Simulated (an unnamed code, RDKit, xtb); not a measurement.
# C4H8BFO: which of the isomers drawn lies lowest?

A sample of isomers of C4H8BFO is drawn. Aim: find which of them has the lowest free energy at 298.15 K, then its properties. The sample is small against all isomers, and the most stable one of this formula need not be in it.

Plan: many cheap relaxations first (GFN2-xTB), then density-functional screening, relaxation at PBE0-D3(BJ)/def2-SVP, vibrations (at GFN2-xTB) and a final energy. The numbers are computed, not measured.

**1. Candidates**

Isomers were taken from a list of plausible structures; this is a sample, not all of them. That gives 10 candidates.

| label | SMILES | spin |
| --- | --- | --- |
| c005 | FC[C@@H]1BOCC1 | singlet |
| c114 | C#C[B@H-](F)[O+](C)C | singlet |
| c159 | F[C@@H]1CBCOC1 | singlet |
| c332 | COB(F)C1CC1 | singlet |
| c353 | BC/C=C(/F)OC | singlet |
| c698 | BCO/C(C)=C/F | singlet |
| c777 | C=CCCB(O)F | singlet |
| c869 | B[C@@H]1CO[C@H](F)C1 | singlet |
| c906 | FB1CCCCO1 | singlet |
| c955 | COB/C=C\CF | singlet |

Candidates are built by distance geometry, with a force field where one applies, in up to four conformers (letters a to d).

**2. Cheap relaxation of all starts**

All 28 starts are relaxed the same way. One of them, c353a (taken from a list of plausible isomers, embedded by distance geometry and UFF), in full:

Contents of start.xyz:

```xyz
15
c353a
C      0.517737    -0.858368    -2.324614
C      0.246664     0.592700    -1.913738
C     -0.330419     0.888255    -0.747271
C     -1.354045     0.123083     1.406303
B      1.219455    -0.956417    -3.726634
F     -0.537674     2.154985    -0.417007
O     -0.736584    -0.153893     0.147562
H      2.276405    -1.400563    -3.854155
H      0.635892    -0.496455    -4.683186
H     -0.456830    -1.386197    -2.359260
H      1.179928    -1.329927    -1.530907
H      0.497868     1.379966    -2.539798
H     -1.543323    -0.811913     1.947968
H     -2.300893     0.683080     1.209644
H     -0.668365     0.752394     2.043336
```

Command:

```sh
$ xtb start.xyz --gfn 2 --opt
```

What it wrote, cut to the lines that bear on the results:

```text
* xtb version 6.7.1
[...]
          :  # basis functions                  36          :
[...]
          :  # electrons                        40          :
[...]
          :  Hamiltonian                  GFN2-xTB          :
[...]
          :  net charge                          0          :
          :  unpaired electrons                  0          :
[...]
   *** convergence criteria satisfied after 12 iterations ***
[...]
   *** GEOMETRY OPTIMIZATION CONVERGED AFTER 51 ITERATIONS ***
[...]
   *** convergence criteria satisfied after 3 iterations ***
[...]
         ::                     SUMMARY                     ::
         :::::::::::::::::::::::::::::::::::::::::::::::::::::
         :: total energy             -22.636247381330 Eh    ::
         :: gradient norm              0.000489183835 Eh/a0 ::
         :: HOMO-LUMO gap              3.108985813265 eV    ::
         ::.................................................::
         :: SCC energy               -22.869700326429 Eh    ::
         :: -> isotropic ES            0.045843676880 Eh    ::
         :: -> anisotropic ES          0.004472981687 Eh    ::
         :: -> anisotropic XC         -0.001011701509 Eh    ::
         :: -> dispersion             -0.007897059722 Eh    ::
         :: repulsion energy           0.233452945099 Eh    ::
         :: add. restraining           0.000000000000 Eh    ::
         :: total charge              -0.000000000000 e     ::
         :::::::::::::::::::::::::::::::::::::::::::::::::::::
[...]
        20        2.0000           -0.3708543             -10.0915 (HOMO)
        21                         -0.2566012              -6.9825 (LUMO)
[...]
     #   Z          covCN         q      C6AA      α(0)
     1   6          3.730    -0.136    23.211     6.877
     2   6          2.888    -0.099    30.500     9.054
     3   6          2.650     0.274    22.372     7.738
     4   6          3.650     0.044    20.150     6.448
     5   5          2.780     0.242    17.711     7.037
     6   9          0.786    -0.244    11.699     4.040
     7   8          1.704    -0.273    18.532     5.812
     8   1          0.939    -0.085     5.063     3.518
     9   1          0.940    -0.080     4.912     3.465
    10   1          0.924     0.067     2.124     2.279
    11   1          0.924     0.067     2.113     2.273
    12   1          0.926     0.058     2.219     2.329
    13   1          0.925     0.062     2.174     2.306
    14   1          0.924     0.052     2.292     2.368
[...]
     #   Z sym  total        # sym  WBO       # sym  WBO       # sym  WBO
 ---------------------------------------------------------------------------
     1   6      3.975 --     5      1.050     2      1.028    10      0.941
                            11      0.919
     2   6      3.972 --     3      1.765     1      1.028    12      0.964
                             7      0.113
     3   6      3.840 --     2      1.765     7      1.060     6      0.930
     4   6      3.933 --    13      0.981    15      0.979    14      0.979
                             7      0.968
     5   5      3.134 --     1      1.050     9      0.984     8      0.981
     6   9      1.067 --     3      0.930
     7   8      2.230 --     3      1.060     4      0.968     2      0.113
     8   1      0.992 --     5      0.981
     9   1      0.994 --     5      0.984
    10   1      0.996 --     1      0.941
[...]
molecular dipole:
                 x           y           z       tot (Debye)
 q only:        0.066      -0.511       0.110
   full:        0.049      -0.416       0.332       1.358
molecular quadrupole (traceless):
[...]
          | TOTAL ENERGY              -22.636247381330 Eh   |
          | GRADIENT NORM               0.000489183835 Eh/α |
          | HOMO-LUMO GAP               3.108985813265 eV   |
           -------------------------------------------------
[...]
```

Hardware: 4 threads of Arm Neoverse V1, shared host.

**3. What the search left**

28 of the 28 relaxations converged; 6 ended on a minimum already found. 22 distinct structures remain:

| label | start | SMILES after | spin | energy (kcal/mol) |
| --- | --- | --- | --- | --- |
| c906a | drawn | FB1CCCCO1 | singlet | 0.0 |
| c332d | drawn | COB(F)C1CC1 | singlet | 23.8 |
| c777c | drawn | C=CCCB(O)F | singlet | 25.8 |
| c777a | drawn | C=CCCB(O)F | singlet | 25.9 |
| c332b | drawn | COB(F)C1CC1 | singlet | 26.4 |
| c777d | drawn | C=CCCB(O)F | singlet | 29.0 |
| c005b | drawn | FC[C@@H]1BOCC1 | singlet | 35.2 |
| c005d | drawn | FC[C@@H]1BOCC1 | singlet | 35.3 |
| c005a | drawn | FC[C@@H]1BOCC1 | singlet | 35.8 |
| c005c | drawn | FC[C@@H]1BOCC1 | singlet | 35.9 |
| c955c | drawn | COB/C=C\CF | singlet | 63.3 |
| c955a | drawn | COB/C=C\CF | singlet | 64.1 |
| c955b | drawn | COB/C=C\CF | singlet | 65.2 |
| c869a | drawn | B[C@@H]1CO[C@H](F)C1 | singlet | 65.5 |
| c869b | drawn | B[C@@H]1CO[C@H](F)C1 | singlet | 66.0 |
| c159a | drawn | F[C@@H]1CBCOC1 | singlet | 71.4 |
| c114a | drawn | C#C[B@H-](F)[O+](C)C | singlet | 86.2 |
| c114b | drawn | C#C[B@H-](F)[O+](C)C | singlet | 86.6 |
| c353a | drawn | BC/C=C(/F)OC | singlet | 88.4 |
| c698b | drawn | BCO/C(C)=C/F | singlet | 91.4 |
| c353c | drawn | BC/C=C(/F)OC | singlet | 91.9 |
| c698a | drawn | BCO/C(C)=C/F | singlet | 93.8 |

**4. Single points on the low minima**

A choice of the minima (the low ones first, few conformers of a pattern, up to a cap) and the lowest that fell apart get a single point at r2SCAN-D4/def2-SVP on the tight-binding geometry, and one at HF/STO-3G for comparison. The lowest singlets are also tried as triplets at the same geometry (label ending in t). Within 30 kcal/mol but not screened, among others: c777d. The first, c906a:

Contents of input.yaml:

```yaml
crystal:
  periodic: [false, false, false]
  atoms:
    - {symbol: C, position_ang: [0.927607, -1.205622, 0.113865]}
    - {symbol: C, position_ang: [1.013077, -0.022323, 1.087250]}
    - {symbol: C, position_ang: [-0.361864, 0.229608, 1.704908]}
    - {symbol: C, position_ang: [-0.806659, -0.980178, 2.524303]}
    - {symbol: B, position_ang: [-0.001489, -2.349201, 0.721831]}
    - {symbol: F, position_ang: [-0.073035, -3.553362, 0.144131]}
    - {symbol: O, position_ang: [-0.772733, -2.192186, 1.796865]}
    - {symbol: H, position_ang: [0.500195, -0.866485, -0.833531]}
    - {symbol: H, position_ang: [1.925506, -1.576766, -0.121856]}
    - {symbol: H, position_ang: [1.723907, -0.254104, 1.883510]}
    - {symbol: H, position_ang: [1.364708, 0.875877, 0.576295]}
    - {symbol: H, position_ang: [-0.340749, 1.103391, 2.356671]}
    - {symbol: H, position_ang: [-1.086473, 0.408975, 0.908637]}
    - {symbol: H, position_ang: [-1.836479, -0.854123, 2.875241]}
    - {symbol: H, position_ang: [-0.155398, -1.101612, 3.398664]}
basis:
  gaussian: {orbitals: def2-SVP}
magnetization: {spin_polarized: false, initial_magnetization: 0}
hamiltonian: {xc: r2scan, dispersion: d4}
scf: {lower_state_search: "off"}
```

Command:

```sh
$ dft run input.yaml --threads 4 --pin off --max-ram 7830MiB --events-out events.jsonl --progress --plain --runs-dir runs
```

What it wrote, cut to the lines that bear on the results:

```text
Warning: RAYON_NUM_THREADS=4 ignored (pool sized by the plan → 4); use --threads N
Functional definition: r2SCAN
  name "r2SCAN"
[...]
1541 factors; their error is unknown
[...]
mean field -9709.56543270 eV, -356.8199482719 hartree, gradient 4.9e-6 eV, S^2 0.000000; 0 other end points of the search recorded, 0 dependent functions left out
reference -9709.56544359 eV, -356.8199486723 hartree; 27, 27 occupied and 111, 111 virtual orbitals, 1541 factors
Total energy: -9709.65053664 eV, -356.8230757841 hartree
Checks for a lower state left out: stability, starts, cluster_reference, orbital_swaps, neighbouring_geometries, increment
```

It took 2 s on 4 threads of Arm Neoverse V1, shared host; peak memory 0.18 GiB.

Relative energies in kcal/mol, each column from its lowest structure that stays in one piece:

| label | SMILES | spin | GFN2-xTB | HF/STO-3G | r2SCAN-D4/def2-SVP |
| --- | --- | --- | --- | --- | --- |
| c906a | FB1CCCCO1 | singlet | 0.0 | 0.0 | 0.0 |
| c777c | C=CCCB(O)F | singlet | 25.8 | 53.3 | 15.8 |
| c777a | C=CCCB(O)F | singlet | 25.9 | 52.8 | 16.4 |
| c332d | COB(F)C1CC1 | singlet | 23.8 | 44.4 | 26.2 |
| c332b | COB(F)C1CC1 | singlet | 26.4 | 46.2 | 27.5 |
| c777ct | C=CCCB(O)F | triplet | – | – | 114.8 |
| c906at | FB1CCCCO1 | triplet | – | – | 158.6 |

**5. Third filter: density-functional geometries**

3 candidates are relaxed at PBE0-D3(BJ)/def2-SVP (chosen among the lowest in one piece, one conformer a pattern). The first, c906a:

Contents of input.yaml:

```yaml
crystal:
  periodic: [false, false, false]
  atoms:
    - symbol: C
      position_ang: [0.927607, -1.205622, 0.113865]
    - symbol: C
      position_ang: [1.013077, -0.022323, 1.087250]
    - symbol: C
      position_ang: [-0.361864, 0.229608, 1.704908]
    - symbol: C
      position_ang: [-0.806659, -0.980178, 2.524303]
    - symbol: B
      position_ang: [-0.001489, -2.349201, 0.721831]
    - symbol: F
      position_ang: [-0.073035, -3.553362, 0.144131]
    - symbol: O
      position_ang: [-0.772733, -2.192186, 1.796865]
    - symbol: H
      position_ang: [0.500195, -0.866485, -0.833531]
    - symbol: H
      position_ang: [1.925506, -1.576766, -0.121856]
    - symbol: H
      position_ang: [1.723907, -0.254104, 1.883510]
    - symbol: H
      position_ang: [1.364708, 0.875877, 0.576295]
    - symbol: H
      position_ang: [-0.340749, 1.103391, 2.356671]
    - symbol: H
      position_ang: [-1.086473, 0.408975, 0.908637]
    - symbol: H
      position_ang: [-1.836479, -0.854123, 2.875241]
    - symbol: H
      position_ang: [-0.155398, -1.101612, 3.398664]
basis:
  gaussian:
    orbitals: def2-SVP
scf:
  lower_state_search: "off"
relax:
  f_tol: 0.006
hamiltonian:
  xc: {name: PBE0}
  dispersion: d3bj
```

Command:

```sh
$ dft run input.yaml --threads 4 --pin off --max-ram 7830MiB --events-out events.jsonl --progress --plain --runs-dir runs
```

What it wrote, cut to the lines that bear on the results:

```text
Warning: RAYON_NUM_THREADS=4 ignored (pool sized by the plan → 4); use --threads N
[...]
Functional definition: PBE0
  name "PBE0"
[...]
1554 factors; integrals over basis functions are off by at most 2.8e-4 eV
[...]
mean field -9704.15138205 eV, -356.6209855804 hartree, gradient 6.1e-6 eV, S^2 0.000000; 0 other end points of the search recorded, 0 dependent functions left out
[...]
reference -9704.15141035 eV, -356.6209866201 hartree; 27, 27 occupied and 111, 111 virtual orbitals, 1554 factors
relax step   1: F+E_penalty+E_count = -9704.43778286 eV  Δ(F+E_penalty+E_count) = +0.000e0 eV  max|allowed force component| = 8.708e-1 eV/Å  Δτ_max = 0.0000 Å  (16 SCF iters, accepted)
[...]
relax step   6: F+E_penalty+E_count = -9704.48304005 eV  Δ(F+E_penalty+E_count) = -1.914e-5 eV  max|allowed force component| = 8.833e-3 eV/Å  Δτ_max = 0.0039 Å  (13 SCF iters, accepted)
[...]
Atom 6 at    -0.783126    -2.187760     1.780238 Å, force    -0.003662    -0.005685     0.002426 eV/Å
Atom 7 at     0.486280    -0.915284    -0.836856 Å, force    -0.001158    -0.000825     0.000221 eV/Å
Atom 8 at     1.925525    -1.615156    -0.124303 Å, force     0.000053     0.001313    -0.000469 eV/Å
Atom 9 at     1.743445    -0.219048     1.876828 Å, force    -0.000523     0.000597    -0.000324 eV/Å
Atom 10 at     1.359377     0.888483     0.560821 Å, force    -0.000524    -0.000704    -0.000585 eV/Å
Atom 11 at    -0.334523     1.101569     2.388632 Å, force    -0.000050    -0.001444     0.000348 eV/Å
Atom 12 at    -1.099061     0.449524     0.932466 Å, force     0.000566     0.000396     0.000368 eV/Å
Atom 13 at    -1.844946    -0.843549     2.876379 Å, force     0.000043     0.000878     0.000219 eV/Å
Atom 14 at    -0.174777    -1.106758     3.409596 Å, force     0.001465    -0.000289    -0.000563 eV/Å
Dipole moment:     0.109156     0.568647     0.157860 e Å
Checks for a lower state left out: stability, starts, cluster_reference, orbital_swaps, neighbouring_geometries, increment
```

Run time: 16 s. Hardware: 4 threads of Arm Neoverse V1, shared host; peak memory 0.35 GiB.

Energy change by step (eV): 0.0000, -0.0395, -0.0447, -0.0447, -0.0452, -0.0453, -0.0453.

After the run. Bond lengths: C1–C2 1.529 Å, C2–C3 1.524 Å, C3–C4 1.518 Å, C1–B5 1.572 Å, B5–F6 1.333 Å, C4–O7 1.416 Å, B5–O7 1.347 Å, C1–H8 1.107 Å, C1–H9 1.102 Å, C2–H10 1.105 Å, C2–H11 1.102 Å, C3–H12 1.102 Å, C3–H13 1.105 Å, C4–H14 1.101 Å, C4–H15 1.105 Å. Some angles: C1–C2–C3 110.0°, C2–C1–B5 111.7°, C2–C3–C4 111.3°, C3–C4–O7 113.5°, C1–B5–F6 120.9°, C1–B5–O7 123.2°, F6–B5–O7 115.9°, C4–O7–B5 122.2°, C1–C2–H10 109.7°, C1–C2–H11 111.6°.

**6. After refinement**

| label | spin | r2SCAN-D4/def2-SVP (kcal/mol) | PBE0-D3(BJ)/def2-SVP, relaxed (kcal/mol) | time |
| --- | --- | --- | --- | --- |
| c906a | singlet | 0.0 | 0.0 | 16 s |
| c777c | singlet | 15.8 | 16.9 | 30 s |
| c332d | singlet | 26.2 | 27.1 | 11 s |

c906a: Bond lengths: C1–C2 1.529 Å, C2–C3 1.524 Å, C3–C4 1.518 Å, C1–B5 1.572 Å, B5–F6 1.333 Å, C4–O7 1.416 Å, B5–O7 1.347 Å, C1–H8 1.107 Å, C1–H9 1.102 Å, C2–H10 1.105 Å, C2–H11 1.102 Å, C3–H12 1.102 Å, C3–H13 1.105 Å, C4–H14 1.101 Å, C4–H15 1.105 Å. Some angles: C1–C2–C3 110.0°, C2–C1–B5 111.7°, C2–C3–C4 111.3°, C3–C4–O7 113.5°, C1–B5–F6 120.9°, C1–B5–O7 123.2°, F6–B5–O7 115.9°, C4–O7–B5 122.2°, C1–C2–H10 109.7°, C1–C2–H11 111.6°.

c777c: Bond lengths: C1–C2 1.334 Å, C2–C3 1.497 Å, C3–C4 1.531 Å, C4–B5 1.566 Å, B5–F6 1.342 Å, B5–O7 1.351 Å, C1–H8 1.095 Å, C1–H9 1.093 Å, C2–H10 1.098 Å, C3–H11 1.102 Å, C3–H12 1.104 Å, C4–H13 1.104 Å, C4–H14 1.107 Å, O7–H15 0.964 Å. Some angles: C1–C2–C3 125.2°, C2–C3–C4 112.9°, C3–C4–B5 116.1°, C4–B5–F6 119.9°, C4–B5–O7 122.0°, F6–B5–O7 118.0°, C1–C2–H10 119.1°, C3–C2–H10 115.6°, C2–C1–H8 121.4°, C2–C1–H9 121.6°.

c332d: Bond lengths: C2–C3 1.517 Å, C2–C4 1.517 Å, C3–C4 1.483 Å, C2–B5 1.549 Å, B5–F6 1.340 Å, C1–O7 1.406 Å, B5–O7 1.350 Å, C1–H8 1.101 Å, C1–H9 1.101 Å, C1–H10 1.100 Å, C2–H11 1.094 Å, C3–H12 1.093 Å, C3–H13 1.093 Å, C4–H14 1.093 Å, C4–H15 1.093 Å. Some angles: C2–C3–C4 60.7°, C3–C2–C4 58.5°, C3–C2–B5 118.6°, C4–C2–B5 118.6°, C2–C4–C3 60.7°, C2–B5–F6 120.7°, C2–B5–O7 120.0°, F6–B5–O7 119.3°, C1–O7–B5 123.8°, C2–C3–H12 117.2°.

**7. Are they minima? Harmonic frequencies**

The lowest few in one piece go on as finalists. In this search the thermal terms come from GFN2-xTB at its own nearest minimum. The first, c906a:

Contents of start.xyz:

```xyz
15
c906a
C      0.930806    -1.215166     0.131146
C      1.006586    -0.017504     1.079020
C     -0.354840     0.227163     1.718221
C     -0.813003    -0.979318     2.516849
B      0.013177    -2.354305     0.706594
F     -0.040800    -3.551001     0.121152
O     -0.783126    -2.187760     1.780238
H      0.486280    -0.915284    -0.836856
H      1.925525    -1.615156    -0.124303
H      1.743445    -0.219048     1.876828
H      1.359377     0.888483     0.560821
H     -0.334523     1.101569     2.388632
H     -1.099061     0.449524     0.932466
H     -1.844946    -0.843549     2.876379
H     -0.174777    -1.106758     3.409596
```

Command:

```sh
$ xtb start.xyz --gfn 2 --ohess tight
```

What it wrote, cut to the lines that bear on the results:

```text
* xtb version 6.7.1
[...]
          :  # basis functions                  36          :
[...]
          :  # electrons                        40          :
[...]
          :  Hamiltonian                  GFN2-xTB          :
[...]
          :  net charge                          0          :
          :  unpaired electrons                  0          :
[...]
   *** convergence criteria satisfied after 11 iterations ***
[...]
   *** GEOMETRY OPTIMIZATION CONVERGED AFTER 6 ITERATIONS ***
[...]
   *** convergence criteria satisfied after 3 iterations ***
[...]
         ::                     SUMMARY                     ::
         :::::::::::::::::::::::::::::::::::::::::::::::::::::
         :: total energy             -22.777197756111 Eh    ::
         :: gradient norm              0.000202742760 Eh/a0 ::
         :: HOMO-LUMO gap              6.188139890012 eV    ::
         ::.................................................::
         :: SCC energy               -22.997013882270 Eh    ::
         :: -> isotropic ES            0.060426567883 Eh    ::
         :: -> anisotropic ES          0.002058763137 Eh    ::
         :: -> anisotropic XC          0.003001434819 Eh    ::
         :: -> dispersion             -0.008818283012 Eh    ::
         :: repulsion energy           0.219816126159 Eh    ::
         :: add. restraining           0.000000000000 Eh    ::
         :: total charge              -0.000000000000 e     ::
         :::::::::::::::::::::::::::::::::::::::::::::::::::::
[...]
        20        2.0000           -0.4056373             -11.0380 (HOMO)
        21                         -0.1782272              -4.8498 (LUMO)
[...]
molecular dipole:
                 x           y           z       tot (Debye)
 q only:        0.151       1.145       0.387
   full:        0.163       1.237       0.424       3.350
molecular quadrupole (traceless):
[...]
          | TOTAL ENERGY              -22.777197756112 Eh   |
          | TOTAL ENTHALPY            -22.647710039547 Eh   |
          | TOTAL FREE ENERGY         -22.685730080570 Eh   |
          | GRADIENT NORM               0.000202784161 Eh/α |
[...]
```

**8. Thermal terms of the finalists**

As xtb prints them, at 298.15 K, with its own treatment of low modes:

| label | SMILES | spin | lowest mode (cm⁻¹) | zero-point (kcal/mol) | G − E (kcal/mol) |
| --- | --- | --- | --- | --- | --- |
| c906a | FB1CCCCO1 | singlet | 108 | 76.5 | 57.4 |
| c777c | C=CCCB(O)F | singlet | 27 | 73.8 | 52.9 |
| c332d | COB(F)C1CC1 | singlet | 53 | 74.5 | 53.8 |

**9. Energies at the top level**

Each finalist gets a single point at CCSD(T)/def2-SVP + MP2/def2-TZVPP - MP2/def2-SVP.

c906a, CCSD(T)/def2-SVP:

Contents of input.yaml:

```yaml
crystal:
  periodic: [false, false, false]
  atoms:
    - {symbol: C, position_ang: [0.930806, -1.215166, 0.131146]}
    - {symbol: C, position_ang: [1.006586, -0.017504, 1.079020]}
    - {symbol: C, position_ang: [-0.354840, 0.227163, 1.718221]}
    - {symbol: C, position_ang: [-0.813003, -0.979318, 2.516849]}
    - {symbol: B, position_ang: [0.013177, -2.354305, 0.706594]}
    - {symbol: F, position_ang: [-0.040800, -3.551001, 0.121152]}
    - {symbol: O, position_ang: [-0.783126, -2.187760, 1.780238]}
    - {symbol: H, position_ang: [0.486280, -0.915284, -0.836856]}
    - {symbol: H, position_ang: [1.925525, -1.615156, -0.124303]}
    - {symbol: H, position_ang: [1.743445, -0.219048, 1.876828]}
    - {symbol: H, position_ang: [1.359377, 0.888483, 0.560821]}
    - {symbol: H, position_ang: [-0.334523, 1.101569, 2.388632]}
    - {symbol: H, position_ang: [-1.099061, 0.449524, 0.932466]}
    - {symbol: H, position_ang: [-1.844946, -0.843549, 2.876379]}
    - {symbol: H, position_ang: [-0.174777, -1.106758, 3.409596]}
basis:
  gaussian:
    orbitals: def2-SVP
correlation:
  method: ccsd_t
  frozen_orbitals: {B: 1, F: 1, C: 1, H: 0, O: 1}
```

Command:

```sh
$ dft run input.yaml --threads 4 --pin off --max-ram 7830MiB --events-out events.jsonl --progress --plain --runs-dir runs
```

What it wrote, cut to the lines that bear on the results:

```text
Warning: RAYON_NUM_THREADS=4 ignored (pool sized by the plan → 4); use --threads N
Functional definition: HF
  name "HF"
[...]
1400 factors; integrals over basis functions are off by at most 1.1e-3 eV
[...]
mean field -9659.43601595 eV, -354.9777261852 hartree, gradient 1.1e-6 eV, S^2 0.000000; 0 other end points of the search recorded, 0 dependent functions left out
7 core orbitals not correlated: weight in the atoms' cores, before any rotation towards them, 1.000 or more for the frozen orbitals, at most 0.000 for the correlated occupied ones
reference -9659.43601595 eV, -354.9777261852 hartree; 20, 20 occupied and 111, 111 virtual orbitals, 1400 factors
second order -27.25291783 eV of doubles, -0.00000000 eV of singles
cycle   1  -28.04501316 eV  change   -7.9e-1 eV  update   1.1e-1
[...]
cycle   9  -28.83994077 eV  change   -1.7e-5 eV  update   2.0e-5
perturbative correction -0.80371053 eV, -0.0295358172 hartree
Total energy: -9689.07966725 eV, -356.0671102773 hartree
```

It took 30 s on 4 threads of Arm Neoverse V1, shared host; peak memory 1.2 GiB.

[end of part 1 of 2]
